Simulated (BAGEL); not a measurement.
# One shape, several levels: doublet CH3ClOSi+

We compute a comparison of 4 runs (UHF/STO-3G, ROHF/6-31G*, ROHF/cc-pVDZ, UHF/cc-pVDZ) of doublet CH3ClOSi+. 

The results are computed with BAGEL 1.2.2.

4 further runs of the same task are left out: 3 that didn't finish, 1 set aside as unsound or not needed. Runs told in other sessions of the task aren't counted.

## 1. The molecule

CH3ClOSi+: 7 atoms, total charge +1, spin state doublet. SMILES of the parent species: `CO[Si]Cl`. Geometry: relaxed at PBE0-D4/def2-TZVP. This is one conformer, not always the lowest. That shape belongs to the parent species and isn't relaxed for this state.

Bond lengths: C1–O2 1.413 Å, O2–Si3 1.624 Å, Si3–Cl4 2.116 Å, C1–H5 1.092 Å, C1–H6 1.091 Å, C1–H7 1.091 Å. Angles: C1–O2–Si3 136.9°, O2–Si3–Cl4 103.0°, O2–C1–H5 111.2°, O2–C1–H6 108.8°, O2–C1–H7 108.8°, H5–C1–H6 109.6°, H5–C1–H7 109.6°, H6–C1–H7 108.9°.

## 2. A single-point energy at UHF/STO-3G (density fitting with qzvpp-jkfit) (run 1)

input.json

```json
{ "bagel" : [

{
  "title" : "molecule",
  "basis" : "sto-3g",
  "df_basis" : "qzvpp-jkfit",
  "angstrom" : true,
  "geometry" : [
    { "atom" : "C", "xyz" : [       0.358500,       0.753000,       0.161900 ] },
    { "atom" : "O", "xyz" : [       0.325300,      -0.536800,       0.737700 ] },
    { "atom" : "Si", "xyz" : [      -0.350800,      -1.972000,       0.392500 ] },
    { "atom" : "Cl", "xyz" : [      -1.396200,      -1.586200,      -1.406400 ] },
    { "atom" : "H", "xyz" : [      -0.214900,       0.786500,      -0.766400 ] },
    { "atom" : "H", "xyz" : [      -0.058000,       1.466900,       0.874700 ] },
    { "atom" : "H", "xyz" : [       1.397200,       1.020600,      -0.039700 ] }
  ]
},

{ "title" : "uhf", "charge" : 1, "nopen" : 1 },

{ "title" : "print", "file" : "orbitals.molden", "orbitals" : true }

]}
```

Run with:

```sh
$ BAGEL_NUM_THREADS=1 BAGEL input.json > input.out
```

Standard output:

```text
* using 1 threads per process

  ===============================================================
  ===============================================================

  *** Geometry ***

  { "atom" : "C", "xyz" : [      0.677467,      1.422964,      0.305947 ] },
  { "atom" : "O", "xyz" : [      0.614728,     -1.014405,      1.394051 ] },
  { "atom" : "Si", "xyz" : [     -0.662916,     -3.726540,      0.741718 ] },
  { "atom" : "Cl", "xyz" : [     -2.638436,     -2.997484,     -2.657711 ] },
  { "atom" : "H", "xyz" : [     -0.406102,      1.486270,     -1.448286 ] },
  { "atom" : "H", "xyz" : [     -0.109604,      2.772039,      1.652943 ] },
  { "atom" : "H", "xyz" : [      2.640325,      1.928654,     -0.075022 ] },

  Number of auxiliary basis functions:      462

  Since a DF basis is specified, we compute 2- and 3-index integrals:
    o Being stored without compression. Storage requirement is 0.004 GB

  Number of basis functions:       31
  Number of electrons      :       48

    * METHOD: MOLECULE                             0.12

  *** Open-shell HF ***

  === Nuclear Repulsion ===
   200.7169850308

      * DIIS with orbital gradients will be used.

  === UHF iteration (sto-3g) ===
      0       -852.84734335          0.03138411           0.03
      1       -852.96196496          0.01288453           0.03
      2       -852.97403037          0.00626534           0.03
      3       -852.97764039          0.00120378           0.03
      4       -852.97873403          0.00068130           0.03
      5       -852.97929176          0.00042602           0.03
      6       -852.97974059          0.00016213           0.03
      7       -852.97982254          0.00007903           0.03
      8       -852.97985696          0.00004597           0.03
      9       -852.97987121          0.00004571           0.03
     10       -852.97987656          0.00004302           0.03
     11       -852.97989541          0.00002586           0.03
     12       -852.97990201          0.00001139           0.03
     13       -852.97990275          0.00000536           0.03
     14       -852.97990268          0.00000212           0.03
     15       -852.97990272          0.00000226           0.03
     16       -852.97990279          0.00000089           0.03
     17       -852.97990280          0.00000040           0.03
     18       -852.97990280          0.00000026           0.03
     19       -852.97990280          0.00000016           0.03
     20       -852.97990280          0.00000006           0.03
     21       -852.97990280          0.00000004           0.03
     22       -852.97990280          0.00000002           0.03
     23       -852.97990280          0.00000001           0.03
    * SCF iteration converged.

    * S^2 (UHF) is 0.8048

    * Permanent dipole moment:
           (   -0.602098,     0.866507,    -1.349204) a.u.

    * METHOD: UHF                                  0.84

    * METHOD: PRINT                                0.00

  ===============================================================
```

It took 1.1 s on 1 thread of Arm Neoverse V2, shared host.

## 3. The energy at ROHF/6-31G(d) (density fitting with qzvpp-jkfit, spherical functions) (run 2)

hf.json

```json
{ "bagel" : [

{
  "title" : "molecule",
  "basis" : "6-31gs.json",
  "df_basis" : "qzvpp-jkfit",
  "angstrom" : "true",
  "geometry" : [
    { "atom" : "C", "xyz" : [    0.358500,    0.753000,    0.161900 ] },
    { "atom" : "O", "xyz" : [    0.325300,   -0.536800,    0.737700 ] },
    { "atom" : "Si", "xyz" : [   -0.350800,   -1.972000,    0.392500 ] },
    { "atom" : "Cl", "xyz" : [   -1.396200,   -1.586200,   -1.406400 ] },
    { "atom" : "H", "xyz" : [   -0.214900,    0.786500,   -0.766400 ] },
    { "atom" : "H", "xyz" : [   -0.058000,    1.466900,    0.874700 ] },
    { "atom" : "H", "xyz" : [    1.397200,    1.020600,   -0.039700 ] }
  ]
},
{ "title" : "rohf", "charge" : 1, "nopen" : 1 },
{ "title" : "print", "file" : "orbitals.molden", "orbitals" : "true" }

]}
```

The basis set 6-31G* is read from a file made from the Basis Set Exchange's data (not shown).

Run with:

```sh
$ BAGEL_NUM_THREADS=1 BAGEL hf.json > hf.out
```

Standard output:

```text
* using 1 threads per process

  ===============================================================
  ===============================================================

  *** Geometry ***

  { "atom" : "C", "xyz" : [      0.677467,      1.422964,      0.305947 ] },
  { "atom" : "O", "xyz" : [      0.614728,     -1.014405,      1.394051 ] },
  { "atom" : "Si", "xyz" : [     -0.662916,     -3.726540,      0.741718 ] },
  { "atom" : "Cl", "xyz" : [     -2.638436,     -2.997484,     -2.657711 ] },
  { "atom" : "H", "xyz" : [     -0.406102,      1.486270,     -1.448286 ] },
  { "atom" : "H", "xyz" : [     -0.109604,      2.772039,      1.652943 ] },
  { "atom" : "H", "xyz" : [      2.640325,      1.928654,     -0.075022 ] },

  Number of auxiliary basis functions:      462

  Since a DF basis is specified, we compute 2- and 3-index integrals:
    o Being stored without compression. Storage requirement is 0.018 GB

  Number of basis functions:       70
  Number of electrons      :       48

    * METHOD: MOLECULE                             0.17

  *** Open-shell HF ***

  === Nuclear Repulsion ===
   200.7169850308

      * DIIS with orbital gradients will be used.

  === ROHF iteration (6-31gs.json) ===
      0       -862.38942612          0.03892782           0.08
      1       -862.50959327          0.03045362           0.08
      2       -862.55041463          0.02203606           0.08
      3       -862.59245109          0.00155460           0.08
      4       -862.59318982          0.00070712           0.08
      5       -862.59349545          0.00028319           0.08
      6       -862.59360615          0.00010916           0.08
      7       -862.59366237          0.00004140           0.08
      8       -862.59368568          0.00001535           0.08
      9       -862.59369108          0.00000441           0.08
     10       -862.59369362          0.00000151           0.08
     11       -862.59369413          0.00000085           0.08
     12       -862.59369415          0.00000029           0.08
     13       -862.59369414          0.00000013           0.08
     14       -862.59369413          0.00000007           0.08
     15       -862.59369413          0.00000003           0.08
     16       -862.59369413          0.00000001           0.08
     17       -862.59369413          0.00000001           0.08
    * SCF iteration converged.

    * S^2 (ROHF) is 0.7500

    * Permanent dipole moment:
           (   -0.388219,     0.902975,    -1.037161) a.u.

    * METHOD: ROHF                                 1.60

    * METHOD: PRINT                                0.01

  ===============================================================
```

Run time: 1.9 s. Hardware: 1 thread of Arm Neoverse V2, shared host; peak memory 0.098 GiB.

Run 3 isn't shown in full; the table further down has it.

## 4. The energy at UHF/cc-pVDZ (density fitting with qzvpp-jkfit) (run 4)

calc.json

```json
{ "bagel" : [

{
  "title" : "molecule",
  "basis" : "cc-pvdz.json",
  "df_basis" : "qzvpp-jkfit",
  "angstrom" : "true",
  "geometry" : [
    { "atom" : "C", "xyz" : [    0.358500,    0.753000,    0.161900 ] },
    { "atom" : "O", "xyz" : [    0.325300,   -0.536800,    0.737700 ] },
    { "atom" : "Si", "xyz" : [   -0.350800,   -1.972000,    0.392500 ] },
    { "atom" : "Cl", "xyz" : [   -1.396200,   -1.586200,   -1.406400 ] },
    { "atom" : "H", "xyz" : [   -0.214900,    0.786500,   -0.766400 ] },
    { "atom" : "H", "xyz" : [   -0.058000,    1.466900,    0.874700 ] },
    { "atom" : "H", "xyz" : [    1.397200,    1.020600,   -0.039700 ] }
  ]
},
{
  "title" : "uhf",
  "charge" : 1,
  "nopen" : 1
},
{
  "title" : "print",
  "file" : "orbitals.molden",
  "orbitals" : "true"
}

]}
```

The basis set cc-pVDZ is read from a file made from the Basis Set Exchange's data (not shown).

Run with:

```sh
$ BAGEL_NUM_THREADS=1 BAGEL calc.json > calc.out
```

Standard output:

```text
* using 1 threads per process

  ===============================================================
  ===============================================================

  *** Geometry ***

  { "atom" : "C", "xyz" : [      0.677467,      1.422964,      0.305947 ] },
  { "atom" : "O", "xyz" : [      0.614728,     -1.014405,      1.394051 ] },
  { "atom" : "Si", "xyz" : [     -0.662916,     -3.726540,      0.741718 ] },
  { "atom" : "Cl", "xyz" : [     -2.638436,     -2.997484,     -2.657711 ] },
  { "atom" : "H", "xyz" : [     -0.406102,      1.486270,     -1.448286 ] },
  { "atom" : "H", "xyz" : [     -0.109604,      2.772039,      1.652943 ] },
  { "atom" : "H", "xyz" : [      2.640325,      1.928654,     -0.075022 ] },

  Number of auxiliary basis functions:      462

  Since a DF basis is specified, we compute 2- and 3-index integrals:
    o Being stored without compression. Storage requirement is 0.023 GB

  Number of basis functions:       79
  Number of electrons      :       48

    * METHOD: MOLECULE                             0.17

  *** Open-shell HF ***

  === Nuclear Repulsion ===
   200.7169850308

      * DIIS with orbital gradients will be used.

  === UHF iteration (cc-pvdz.json) ===
      0       -862.45733735          0.02688030           0.10
      1       -862.56195248          0.02406639           0.10
      2       -862.60011374          0.01666101           0.09
      3       -862.64346697          0.00148482           0.10
      4       -862.64438924          0.00052340           0.10
      5       -862.64453737          0.00014458           0.10
      6       -862.64457147          0.00003686           0.10
      7       -862.64457595          0.00001340           0.10
      8       -862.64457710          0.00000748           0.10
      9       -862.64457771          0.00000387           0.09
     10       -862.64457804          0.00000157           0.10
     11       -862.64457810          0.00000115           0.10
     12       -862.64457814          0.00000057           0.10
     13       -862.64457815          0.00000026           0.10
     14       -862.64457815          0.00000014           0.10
     15       -862.64457815          0.00000007           0.10
     16       -862.64457815          0.00000004           0.10
     17       -862.64457815          0.00000002           0.10
     18       -862.64457815          0.00000001           0.09
     19       -862.64457815          0.00000001           0.10
    * SCF iteration converged.

    * S^2 (UHF) is 0.7687

    * Permanent dipole moment:
           (   -0.317213,     0.831174,    -0.892928) a.u.

    * METHOD: UHF                                  2.05

    * METHOD: PRINT                                0.01

  ===============================================================
```

It took 2.4 s on 1 thread of Arm Neoverse V2, shared host; peak memory 0.11 GiB.

## 5. The series

```tsv
run	level	energy (Eh)	⟨S²⟩	wall time
1	UHF/STO-3G (density fitting with qzvpp-jkfit)	-852.979903	0.805	1.1 s
2	ROHF/6-31G* (density fitting with qzvpp-jkfit, spherical functions)	-862.593694	0.750	1.9 s
3	ROHF/cc-pVDZ (density fitting with qzvpp-jkfit)	-862.641401	0.750	2.2 s
4	UHF/cc-pVDZ (density fitting with qzvpp-jkfit)	-862.644578	0.769	2.4 s
```

## 6. Summary of results

| quantity | value |
| --- | --- |
| run 4: total energy | -862.64458 Eh |
| run 4: ⟨S²⟩ | 0.769 |

**Reading.** In run 1 the basis is minimal, so the values are rough. All runs together took 7.6 s, the longest 2.4 s.
